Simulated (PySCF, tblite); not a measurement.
# C5H10BrClSi2: geometry, infrared bands and NMR shifts

Wanted: the infrared bands and NMR shifts of C5H10BrClSi2 (`C=C[C@@]1(Br)[SiH2]C[Si@H]1CCl`), by calculation.

Programs: tblite 0.8.0 and PySCF 2.14.0, with density-fitted response routines of our own. Each step states its level of theory. These are calculated values for one molecule in the gas phase, unless marked as measured. Atoms are numbered from 0 throughout.

## 1. The molecule as given

19 atoms, charge 0, multiplicity 1; geometry from: force field or distance geometry start.

Bonds of the start (Å): C0–C1 1.36, C1–C2 1.50, C2–Br3 1.88, C2–Si4 1.89, Si4–C5 1.89, C5–Si6 1.88, Si6–C7 1.83, C7–Cl8 1.77, Si6–C2 1.86, C0–H9 1.09, C0–H10 1.06, C1–H11 1.08, Si4–H12 1.46, Si4–H13 1.46, C5–H14 1.11, C5–H15 1.10, Si6–H16 1.49, C7–H17 1.13, C7–H18 1.11.

## 2. Optimising the geometry with GFN2-xTB

Job settings and geometry (Å):

```
{"job": {"kind": "relax", "xc": "GFN2-xTB", "basis": "xTB"}, "charge": 0, "multiplicity": 1}
C      2.400700    -1.378100    -0.742900
C      1.148500    -0.851000    -0.803700
C      0.709900    -0.171400     0.461500
Br     1.442900    -0.805200     2.077600
Si     0.906800     1.681800     0.149400
C     -0.775500     1.550300    -0.700600
Si    -1.106100     0.219700     0.580500
C     -2.275500    -1.095300     0.093800
Cl    -3.725500    -0.487100    -0.712000
H      2.924500    -1.240300     0.207400
H      2.846900    -1.896000    -1.559200
H      0.526500    -0.933800    -1.678000
H      0.872600     2.515700     1.342900
H      1.980200     1.933600    -0.810700
H     -0.628100     1.149600    -1.723400
H     -1.407500     2.447400    -0.595100
H     -1.395700     0.896700     1.880500
H     -2.632600    -1.610200     1.036500
H     -1.822800    -1.917300    -0.496600
```

Run with:

```sh
OMP_NUM_THREADS=1 python probes_run.py task.json out
```

The driver reads the jobs from task.json and runs them one after another.

Output:

```text
step      E/eV     max force
  0    -755.94564    3.141
  1    -756.22309    2.477
  2    -756.36785    1.106
  3    -756.47194    0.852
  4    -756.58404    0.565
  5    -756.62898    0.544
  6    -756.68685    0.422
  7    -756.72269    0.442
  8    -756.74762    0.369
  9    -756.76533    0.361
 10    -756.78223    0.288
 11    -756.79441    0.237
 12    -756.80438    0.237
 13    -756.81324    0.270
 14    -756.82207    0.262
 15    -756.83014    0.199
 16    -756.83621    0.164
 17    -756.84063    0.134
 18    -756.84456    0.133
 19    -756.84846    0.157
 20    -756.85251    0.181
 21    -756.85648    0.145
 22    -756.86002    0.119
 23    -756.86332    0.138
 24    -756.86694    0.161
 25    -756.87115    0.186
 26    -756.87530    0.183
 27    -756.87845    0.136
 28    -756.88084    0.139
 29    -756.88374    0.180
 30    -756.88821    0.207
 31    -756.89402    0.246
 32    -756.89980    0.193
 33    -756.90449    0.138
 34    -756.90900    0.169
 35    -756.91519    0.260
 36    -756.92296    0.285
 37    -756.93030    0.203
 38    -756.93695    0.185
 39    -756.94427    0.216
 40    -756.95369    0.329
 41    -756.96516    0.348
 42    -756.97516    0.247
 43    -756.98124    0.222
 44    -756.98321    0.213
 45    -756.98785    0.220
 46    -756.99110    0.126
 47    -756.99774    0.165
 48    -757.00095    0.207
 49    -757.00501    0.178
 50    -757.00812    0.110
 51    -757.01143    0.124
 52    -757.01475    0.147
 53    -757.01752    0.199
 54    -757.02035    0.122
 55    -757.02242    0.114
 56    -757.02464    0.109
 57    -757.02671    0.131
 58    -757.02868    0.088
 59    -757.03001    0.108
 60    -757.03085    0.090
 61    -757.03193    0.078
 62    -757.03362    0.068
 63    -757.03474    0.074
 64    -757.03620    0.091
 65    -757.03777    0.108
 66    -757.04000    0.133
 67    -757.04240    0.116
 68    -757.04419    0.105
 69    -757.04529    0.107
 70    -757.04619    0.094
 71    -757.04696    0.060
 72    -757.04752    0.057
 73    -757.04777    0.104
 74    -757.04831    0.073
 75    -757.04871    0.042
 76    -757.04936    0.061
 77    -757.05010    0.067
 78    -757.05099    0.068
 79    -757.05166    0.066
 80    -757.05223    0.056
 81    -757.05260    0.052
 82    -757.05302    0.041
 83    -757.05332    0.032
 84    -757.05351    0.028
 85    -757.05370    0.033
 86    -757.05403    0.038
 87    -757.05451    0.050
 88    -757.05501    0.041
 89    -757.05539    0.043
 90    -757.05567    0.036
 91    -757.05595    0.040
 92    -757.05635    0.036
 93    -757.05685    0.051
 94    -757.05743    0.066
 95    -757.05813    0.068
 96    -757.05901    0.082
 97    -757.05985    0.083
 98    -757.06108    0.072
 99    -757.06224    0.080
100    -757.06391    0.077
101    -757.06505    0.087
102    -757.06664    0.078
103    -757.06760    0.052
104    -757.06787    0.109
105    -757.06865    0.054
106    -757.06910    0.051
107    -757.07067    0.063
108    -757.07176    0.069
109    -757.07255    0.073
110    -757.07323    0.054
111    -757.07372    0.047
112    -757.07411    0.048
113    -757.07443    0.042
114    -757.07476    0.046
115    -757.07514    0.045
116    -757.07562    0.052
117    -757.07616    0.052
118    -757.07662    0.047
119    -757.07692    0.057
120    -757.07720    0.040
121    -757.07754    0.043
122    -757.07797    0.050
123    -757.07845    0.068
124    -757.07892    0.067
125    -757.07927    0.044
126    -757.07953    0.033
127    -757.07980    0.038
128    -757.08014    0.046
129    -757.08049    0.054
130    -757.08077    0.037
131    -757.08097    0.032
132    -757.08113    0.024
133    -757.08130    0.032
134    -757.08151    0.035
135    -757.08176    0.033
136    -757.08208    0.043
137    -757.08247    0.044
138    -757.08288    0.039
139    -757.08324    0.044
140    -757.08355    0.039
141    -757.08381    0.044
142    -757.08411    0.050
143    -757.08446    0.051
144    -757.08489    0.053
145    -757.08546    0.053
146    -757.08616    0.062
147    -757.08683    0.064
148    -757.08744    0.053
149    -757.08793    0.049
150    -757.08844    0.064
151    -757.08900    0.059
152    -757.08959    0.043
153    -757.08996    0.041
154    -757.09019    0.043
155    -757.09038    0.048
156    -757.09055    0.034
157    -757.09070    0.030
158    -757.09081    0.027
159    -757.09091    0.020
160    -757.09101    0.021
161    -757.09110    0.024
162    -757.09118    0.023
163    -757.09126    0.023
164    -757.09133    0.022
165    -757.09141    0.025
166    -757.09148    0.029
167    -757.09155    0.023
168    -757.09162    0.017
169    -757.09167    0.014
170    -757.09172    0.017
171    -757.09175    0.017
172    -757.09179    0.013
173    -757.09183    0.015
174    -757.09187    0.013
175    -757.09190    0.013
176    -757.09192    0.012
177    -757.09194    0.015
178    -757.09196    0.014
179    -757.09198    0.013
180    -757.09201    0.011
181    -757.09202    0.009
```

The steps of the relaxation: (not every step is listed)

| step | energy from step 0 (eV) | largest force (eV/Å) |
| --- | --- | --- |
| 0 | 0.0000 | 3.1414 |
| 1 | -0.2774 | 2.4768 |
| 2 | -0.4222 | 1.1061 |
| 3 | -0.5263 | 0.8522 |
| 4 | -0.6384 | 0.5649 |
| 5 | -0.6833 | 0.5438 |
| 6 | -0.7412 | 0.4222 |
| 7 | -0.7770 | 0.4418 |
| 8 | -0.8020 | 0.3695 |
| 24 | -0.9213 | 0.1612 |
| 40 | -1.0081 | 0.3291 |
| 56 | -1.0790 | 0.1092 |
| 72 | -1.1019 | 0.0568 |
| 88 | -1.1094 | 0.0412 |
| 104 | -1.1222 | 0.1087 |
| 120 | -1.1316 | 0.0399 |
| 136 | -1.1364 | 0.0431 |
| 152 | -1.1440 | 0.0435 |
| 168 | -1.1460 | 0.0167 |
| 176 | -1.1463 | 0.0121 |
| 177 | -1.1463 | 0.0153 |
| 178 | -1.1463 | 0.0142 |
| 179 | -1.1463 | 0.0132 |
| 180 | -1.1464 | 0.0110 |
| 181 | -1.1464 | 0.0094 |

Distances of close pairs at the start and the end, largest changes first:

| bond | before (Å) | after (Å) | change (Å) |
| --- | --- | --- | --- |
| C2–Br3 | 1.884 | 1.990 | +0.105 |
| C2–Si6 | 1.861 | 1.945 | +0.083 |
| Si6–C7 | 1.826 | 1.906 | +0.081 |
| C2–Si4 | 1.890 | 1.949 | +0.059 |
| C7–H17 | 1.132 | 1.086 | -0.046 |
| C5–Si6 | 1.876 | 1.916 | +0.039 |
| C0–C1 | 1.360 | 1.323 | -0.037 |
| C1–C2 | 1.502 | 1.465 | -0.036 |

The final coordinates are the input of the step that follows.

## 3. Infrared spectrum with GFN2-xTB

Job settings and geometry (Å):

```
{"job": {"kind": "ir", "xc": "GFN2-xTB", "basis": "xTB"}, "charge": 0, "multiplicity": 1}
C      2.390251    -1.898274     0.030421
C      1.411314    -1.107288    -0.376084
C      0.798923     0.031171     0.313793
Br     1.597740     0.357059     2.106767
Si     0.749865     1.773672    -0.557242
C     -1.041644     1.927359     0.117806
Si    -1.121941     0.078602     0.614196
C     -2.030859    -0.953223    -0.706207
Cl    -3.770629    -0.586843    -0.563732
H      2.870790    -1.771950     0.985504
H      2.750392    -2.706542    -0.582032
H      0.956388    -1.270249    -1.348425
H      1.744707     2.710379    -0.052735
H      0.815219     1.621286    -2.011781
H     -1.790778     2.260847    -0.594094
H     -1.109006     2.595294     0.972511
H     -1.564926    -0.322078     1.946850
H     -1.923283    -2.024810    -0.563562
H     -1.742326    -0.705161    -1.724251
```

Output:

```text
mode    cm-1     km/mol
  1      34.4      3.72
  2      52.3      2.19
  3      59.2      0.14
  4      82.2      1.24
  5     124.5      0.73
  6     135.2      0.33
  7     164.9      0.40
  8     190.1      0.98
  9     215.2      5.39
 10     256.5      3.66
 11     321.5      0.21
 12     405.0      1.69
 13     428.9      9.45
 14     453.6     20.72
 15     505.1     20.48
 16     520.9     21.48
 17     566.3     48.07
 18     616.0      0.62
 19     624.3    118.15
 20     650.8     69.66
 21     683.4    112.05
 22     690.0     23.50
 23     715.6     91.14
 24     748.2     28.88
 25     756.1    120.12
 26     762.9    279.10
 27     772.2    181.44
 28     797.9    102.91
 29     876.2      5.46
 30     925.8     10.60
 31     995.8     10.32
 32    1013.8     14.64
 33    1079.7     59.99
 34    1087.9     16.38
 35    1116.1     55.00
 36    1184.2      2.04
 37    1292.4      5.90
 38    1412.9      0.15
 39    1428.6     11.00
 40    1446.7     15.02
 41    1693.4     48.78
 42    2260.8    296.30
 43    2300.1    252.90
 44    2329.3    248.24
 45    2998.2      5.78
 46    3005.7      5.52
 47    3011.1     26.49
 48    3016.1     31.53
 49    3026.5      4.53
 50    3110.3      9.06
 51    3135.1     53.85
```

Which atoms move in the most intense modes:

| cm⁻¹ | km/mol | atoms |
| --- | --- | --- |
| 624 | 118.2 | H13 34 %, H12 27 %, C5 11 % |
| 683 | 112.0 | C5 24 %, H15 13 %, H16 11 %, H14 11 % |
| 756 | 120.1 | C7 21 %, H13 17 %, C2 17 %, H12 16 % |
| 763 | 279.1 | H12 24 %, C2 20 %, H13 16 % |
| 772 | 181.4 | C2 41 %, C1 11 % |
| 2261 | 296.3 | H13 95 % |
| 2300 | 252.9 | H16 96 % |
| 2329 | 248.2 | H12 96 % |

## 4. Nuclear shieldings: PBE0/pcSseg-1

Settings changed since step 3:

```diff
@@ -1,2 +1,2 @@
-{"job": {"kind": "ir", "xc": "GFN2-xTB", "basis": "xTB"}, "charge": 0, "multiplicity": 1}
+{"job": {"kind": "nmr", "xc": "PBE0", "basis": "pcSseg-1"}, "charge": 0, "multiplicity": 1}
 C      2.390251    -1.898274     0.030421
```

With the program's defaults for keys left out, this is: GIAO PBE0/pcSseg-1 NMR shielding, non-relativistic, gas phase.

Output:

```text
coarse grid: 77096 points
cycle   1  E = -3808.5320740595  dE = -3.229e-01  |g| = 8.248e-01  |ddm| = 4.268e+00
cycle   2  E = -3808.5193615036  dE =  1.271e-02  |g| = 6.265e-01  |ddm| = 9.839e-01
cycle   3  E = -3808.5908326555  dE = -7.147e-02  |g| = 1.910e-01  |ddm| = 7.118e-01
cycle   4  E = -3808.5994109440  dE = -8.578e-03  |g| = 6.604e-02  |ddm| = 2.124e-01
cycle   5  E = -3808.6003073060  dE = -8.964e-04  |g| = 2.032e-02  |ddm| = 7.634e-02
cycle   6  E = -3808.6004186052  dE = -1.113e-04  |g| = 4.525e-03  |ddm| = 2.690e-02
cycle   7  E = -3808.6004236365  dE = -5.031e-06  |g| = 1.335e-03  |ddm| = 6.402e-03
final grid: 158432 points
cycle   8  E = -3808.6004250626  dE =  2.388e-07  |g| = 1.712e-03  |ddm| = 3.634e-03
cycle   9  E = -3808.6004244200  dE =  6.426e-07  |g| = 2.338e-03  |ddm| = 4.240e-03
cycle  10  E = -3808.6004257966  dE = -1.377e-06  |g| = 1.919e-04  |ddm| = 2.419e-03
cycle  11  E = -3808.6004258066  dE = -1.003e-08  |g| = 4.031e-05  |ddm| = 2.425e-04
cycle  12  E = -3808.6004258069  dE = -3.201e-10  |g| = 1.213e-05  |ddm| = 4.434e-05
converged SCF energy = -3808.6004258069

GIAO shielding tensors (ppm)
atom      isotropic    diamagn.    paramagn.     s11        s22        s33       span
  0 C       71.251     252.126    -180.875    -30.338     76.301    167.791    198.129
  1 C       44.438     252.877    -208.439    -72.706     55.358    150.662    223.368
  2 C      122.930     256.899    -133.969    100.951    123.858    143.980     43.030
  3 Br    2226.735    3123.904    -897.169   1654.470   2161.401   2864.335   1209.865
  4 Si     367.923     880.512    -512.590    323.156    365.891    414.720     91.564
  5 C      191.758     258.410     -66.652    175.008    194.809    205.457     30.449
  6 Si     353.119     879.969    -526.851    322.110    346.804    390.442     68.333
  7 C      155.460     252.722     -97.262    135.461    142.195    188.724     53.263
  8 Cl     952.883    1144.272    -191.389    843.250    906.027   1109.371    266.121
  9 H       26.046      32.220      -6.175     22.565     22.983     32.589     10.023
 10 H       26.496      28.743      -2.247     24.060     24.734     30.694      6.634
 11 H       25.438      32.750      -7.312     22.566     23.787     29.959      7.393
 12 H       26.830      29.806      -2.976     22.479     25.714     32.296      9.816
 13 H       26.720      30.111      -3.391     23.973     24.364     31.823      7.850
 14 H       31.097      30.253       0.844     26.033     28.468     38.788     12.755
 15 H       30.477      30.115       0.362     25.654     28.332     37.446     11.793
 16 H       26.718      29.298      -2.580     21.857     27.406     30.892      9.035
 17 H       28.474      30.212      -1.738     21.770     28.940     34.710     12.940
 18 H       28.652      31.470      -2.817     22.947     28.532     34.478     11.532
```

Wall time 2.3 min (1 thread of Arm Neoverse V1, shared host); peak memory 1.1 GiB.

The references, computed at this level on geometries of the same kind, shield at (ppm): 1H TMS 31.72, 13C TMS 186.9, 29Si TMS 349.2, 35Cl HCl 950, 79Br HBr 2622. Their shielding less the atom's gives the shift. The references are single molecules in the gas phase.

| atoms | environment | σ (ppm) | δ (ppm) | δ scaled to CDCl3 |
| --- | --- | --- | --- | --- |
| C1 | alkene CH | 44.4 | 142.5 | 137.2 |
| C0 | terminal =CH2 carbon | 71.3 | 115.7 | 111.0 |
| C2 | allylic fully substituted sp3 carbon bonded to Br and 2 Si | 122.9 | 64.0 | 45.7 |
| C7 | sp3 CH2 bonded to Cl and Si | 155.5 | 31.5 | 28.8 |
| C5 | sp3 CH2 bonded to 2 Si | 191.8 | -4.8 | -6.6 |
| H11 | hydrogen on an alkene CH | 25.44 | 6.28 | 6.03 |
| H9 | hydrogen on a terminal =CH2 carbon | 26.05 | 5.67 | 5.45 |
| H10 | hydrogen on a terminal =CH2 carbon | 26.50 | 5.22 | 5.03 |
| H16 | hydrogen on a silicon bonded to 3 C, in a 4-membered ring | 26.72 | 5.00 | – |
| H13 | hydrogen on a silicon bonded to 2 C, in a 4-membered ring | 26.72 | 5.00 | – |
| H12 | hydrogen on a silicon bonded to 2 C, in a 4-membered ring | 26.83 | 4.89 | – |
| H17 | hydrogen on an sp3 CH2 bonded to Cl and Si | 28.47 | 3.24 | 3.16 |
| H18 | hydrogen on an sp3 CH2 bonded to Cl and Si | 28.65 | 3.06 | 2.99 |
| H15 | hydrogen on an sp3 CH2 bonded to 2 Si | 30.48 | 1.24 | 1.27 |
| H14 | hydrogen on an sp3 CH2 bonded to 2 Si | 31.10 | 0.62 | 0.69 |
| Br3 | bromine bonded to C | 2227 | 395 | – |
| Si6 | silicon bonded to 3 C, H, in a 4-membered ring | 353.1 | -4.0 | – |
| Si4 | silicon bonded to 2 C, 2 H, in a 4-membered ring | 367.9 | -18.8 | – |
| Cl8 | chlorine bonded to C | 953 | -3 | – |

The scaled column applies a straight-line fit of computed shieldings to shifts measured in CDCl3, with any fitted terms for Cl, Br or S neighbours (root-mean-square error 0.16 ppm for H, 1.9 ppm for C).

The run also stored atomic charges by several schemes (e):

| atoms | Mulliken | IAO | Hirshfeld | ESP fit |
| --- | --- | --- | --- | --- |
| C0 | -0.11 | -0.34 | -0.12 | -0.46 |
| C1 | -0.11 | -0.14 | -0.07 | 0.05 |
| C2 | -0.82 | -0.51 | -0.13 | -0.53 |
| Br3 | -0.11 | -0.07 | -0.01 | -0.05 |
| Si4 | 0.72 | 0.76 | 0.33 | 0.68 |
| C5 | -0.81 | -0.83 | -0.25 | -0.83 |
| Si6 | 0.97 | 0.92 | 0.34 | 0.74 |
| C7 | -0.51 | -0.54 | -0.13 | -0.50 |
| Cl8 | -0.16 | -0.09 | -0.06 | -0.12 |

Mayer bond orders: C0–C1 1.98, C1–C2 1.01, C2–Br3 1.01, C2–Si4 0.77, Si4–C5 0.91, C5–Si6 0.92, Si6–C7 0.84, C7–Cl8 0.96, Si6–C2 0.73.

Ring of atoms C2, Si4, C5, Si6: NICS(0) -1.9, NICS(1) -1.7, NICS(1)zz 2.5 ppm (means of both faces).

Orbitals, density, ELF and potential are computed afterwards from the orbital file.

Frontier orbitals at PBE0/pcSseg-1, with the share of their density that lies nearest to each atom:

| orbital | energy (eV) | lies on |
| --- | --- | --- |
| HOMO | -6.87 | C0 23 %; C2 18 %; Br3 17 % |
| LUMO | -0.91 | Br3 29 %; C2 22 %; Si4, Si6 about 7 % each |

ELF in a plane through or near 6 of the atoms.

Ten even steps from '0' (0.00) to '9' (1.00):
```
0000000000000000000000000000
0000000000000000000000000000
0000000000002310000000000000
0000000000069993000000000000
0000000000069994000000000000
0000000000017973212100000000
0000000000002315766410000000
0000000000147627811763000000
0000011100367933732885100000
0000146554773552786541000000
0000154355286651142000000000
0001688268641147983157630000
0002899756520037546689851000
0000365223200078428253851000
0000000000000599954525740000
0000000000000599811898620000
0000000000000012000454200000
0000000000000000000000000000
0000000000000000000000000000
0000000000000000000000000000
```
The map spans 12.5 Å across and 11.5 Å up, centred on the molecule. Atoms in the plane (x, y in Å): C0 (-3.0, -0.6), C2 (-0.7, 0.5), C5 (1.8, 1.3), C7 (1.4, -1.9), Cl8 (3.1, -2.3), H17 (0.8, -2.7).

log10 of the density (e/Å³) in the same plane.

Values, 10 rows by 14 columns:
```
-4.0 -4.0 -4.0 -4.0 -4.0 -4.0 -4.0 -4.0 -4.0 -4.0 -4.0 -4.0 -4.0 -4.0
-4.0 -4.0 -4.0 -4.0 -4.0 -3.1 -2.4 -2.4 -3.0 -3.9 -4.0 -4.0 -4.0 -4.0
-4.0 -4.0 -4.0 -4.0 -3.2 -2.0 -0.8 -0.8 -1.7 -2.0 -2.7 -3.7 -4.0 -4.0
-4.0 -4.0 -3.9 -3.1 -2.2 -1.5 -0.8 -0.6 -0.4 -0.3 -1.3 -2.5 -4.0 -4.0
-4.0 -3.6 -2.2 -1.5 -1.3 -0.6  0.2 -0.4  0.0  0.3 -0.6 -2.1 -3.7 -4.0
-4.0 -2.9 -1.2  0.1  0.4  0.3 -0.2 -0.5 -0.4 -0.8 -1.6 -2.0 -3.0 -4.0
-4.0 -3.0 -1.2 -0.4 -0.6 -0.9 -1.5 -0.8  0.3 -0.1  0.1 -0.5 -1.9 -3.8
-4.0 -4.0 -2.8 -2.3 -2.3 -2.5 -2.3 -0.4  0.1 -0.3  0.6 -0.3 -1.8 -3.8
-4.0 -4.0 -4.0 -4.0 -4.0 -4.0 -3.5 -2.3 -2.1 -1.9 -1.5 -1.8 -2.9 -3.4
-4.0 -4.0 -4.0 -4.0 -4.0 -4.0 -4.0 -4.0 -4.0 -4.0 -3.7 -4.0 -4.0 -4.0
```
The map spans 12.5 Å across and 11.5 Å up, centred on the molecule. Atoms in the plane (x, y in Å): C0 (-3.0, -0.6), C2 (-0.7, 0.5), C5 (1.8, 1.3), C7 (1.4, -1.9), Cl8 (3.1, -2.3), H17 (0.8, -2.7).

On the surface of density 0.002 e/bohr³ the electrostatic potential runs from -0.60 V near Br3 to 1.36 V near H18.

## 5. Results

| quantity | value |
| --- | --- |
| strongest single infrared mode (GFN2-xTB) | 2261 cm⁻¹, 296 km/mol |
| zero-point energy (GFN2-xTB) | 80.2 kcal/mol |
| 13C shifts against TMS (PBE0/pcSseg-1) | 142.5, 115.7, 64.0, 31.5, -4.8 ppm |
| 1H shifts against TMS (PBE0/pcSseg-1) | 6.28, 5.67, 5.22, 5.00, 5.00, 4.89, 3.24, 3.06, 1.24, 0.62 ppm |
| 79Br shifts against HBr (PBE0/pcSseg-1) | 395 ppm |
| 29Si shifts against TMS (PBE0/pcSseg-1) | -4.0, -18.8 ppm |
| 35Cl shifts against HCl (PBE0/pcSseg-1) | -3 ppm |
| surface potential, least and greatest | -0.60 V and 1.36 V |

What this shows: Relaxing lowered the energy by 1.146 eV in 181 steps; the close pair that moved most is C2–Br3, from 1.884 to 1.990 Å. No mode is imaginary among the 51: a minimum at this level. The strongest single mode, at 2261 cm⁻¹, moves mainly H13. GFN2-xTB is a fitted tight-binding method: band positions and strengths are rough. Its intensities can rank the bands wrongly. C2 stands next to heavy halogen, whose spin-orbit shielding this run leaves out, so the computed shift lies too far downfield, most of all for carbon beside Br or I. C1 (alkene CH) lies farthest downfield among carbon, at 142.5 ppm; the olefinic region. The most deshielded hydrogen is H11 (hydrogen on an alkene CH), at 6.28 ppm: olefinic region. At PBE0/pcSseg-1: The widest tensor belongs to Br3: span 1210 ppm, with a paramagnetic part of -897 ppm. By nearest atom (PBE0/pcSseg-1), the HOMO sits on C0 23 %; C2 18 % and the LUMO on Br3 29 %; C2 22 %. Spin-orbit coupling is left out, which matters for shieldings and couplings at and beside the heavy atoms.
